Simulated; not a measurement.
# C2H2NSi: the cost of one run

Program: an electronic-structure code. Level of theory: UKS PBE0-D4/def2-SVP. These are calculated values, not measurements.

## (1) Where the work starts

SMILES `C#C[Si]=N`, 6 atoms, charge 0, spin multiplicity 2.

Atoms are counted from 1 here; the program's logs count them from 0.

Bond lengths: C1–C2 1.233 Å, C1–H5 1.083 Å, C2–Si3 1.833 Å, Si3–N4 1.635 Å, N4–H6 1.028 Å. Angles: C2–C1–H5 178.0°, C1–C2–Si3 169.6°, C2–Si3–N4 114.1°, Si3–N4–H6 126.2°.

Geometry (Å):

```xyz
6
C2H2NSi
C     1.9488   -0.1532    0.5991
C     0.7383   -0.1771    0.3681
Si   -1.0752   -0.4302    0.2758
N    -1.8119    0.4344   -0.9007
H     3.0167   -0.1078    0.7742
H    -2.8166    0.4339   -1.1165
```

This geometry comes from a loose relaxation at PBE in a small basis, which is not shown.

## (3) Plan of the scan

The axes are (1) angle C2–Si3–N4: 15 values from 69.2 to 159.2 °; (2) angle H6–N4–Si3: 15 values from 94.5 to 164.5 °.

Nothing else is relaxed (all other coordinates rigid). Energies count from the relaxed molecule at the same level. Points are written as (first, second).

(The set-up runs are not shown.)

## (4) Point (146.3°, 129.5°)

input.yaml

```yaml
crystal:
  periodic: [false, false, false]
  atoms:
    - { symbol: C, position_ang: [1.449472, -1.240855, 1.773515] }
    - { symbol: C, position_ang: [0.500918, -0.852761, 1.112488] }
    - { symbol: Si, position_ang: [-1.077576, -0.438818, 0.285708] }
    - { symbol: "N", position_ang: [-1.800803, 0.416058, -0.877019] }
    - { symbol: H, position_ang: [2.302782, -1.567876, 2.342119] }
    - { symbol: H, position_ang: [-2.783059, 0.455546, -1.134392] }
magnetization:
  spin_polarized: true
  initial_magnetization: 1
basis:
  gaussian: { orbitals: def2-SVP }
hamiltonian:
  xc: pbe0
  dispersion: d4
output:
  forces: true
```

Command:

```
$ dft run input.yaml --threads 1 --pin off --max-ram 2560MiB --backend cpu --events-out ev --progress --plain --runs-dir out
```

**Question.** How long does this run take on 1 thread of Arm Neoverse N1, shared host, and how much memory does it need?

About 5.6 s, with a peak of 0.15 GiB.
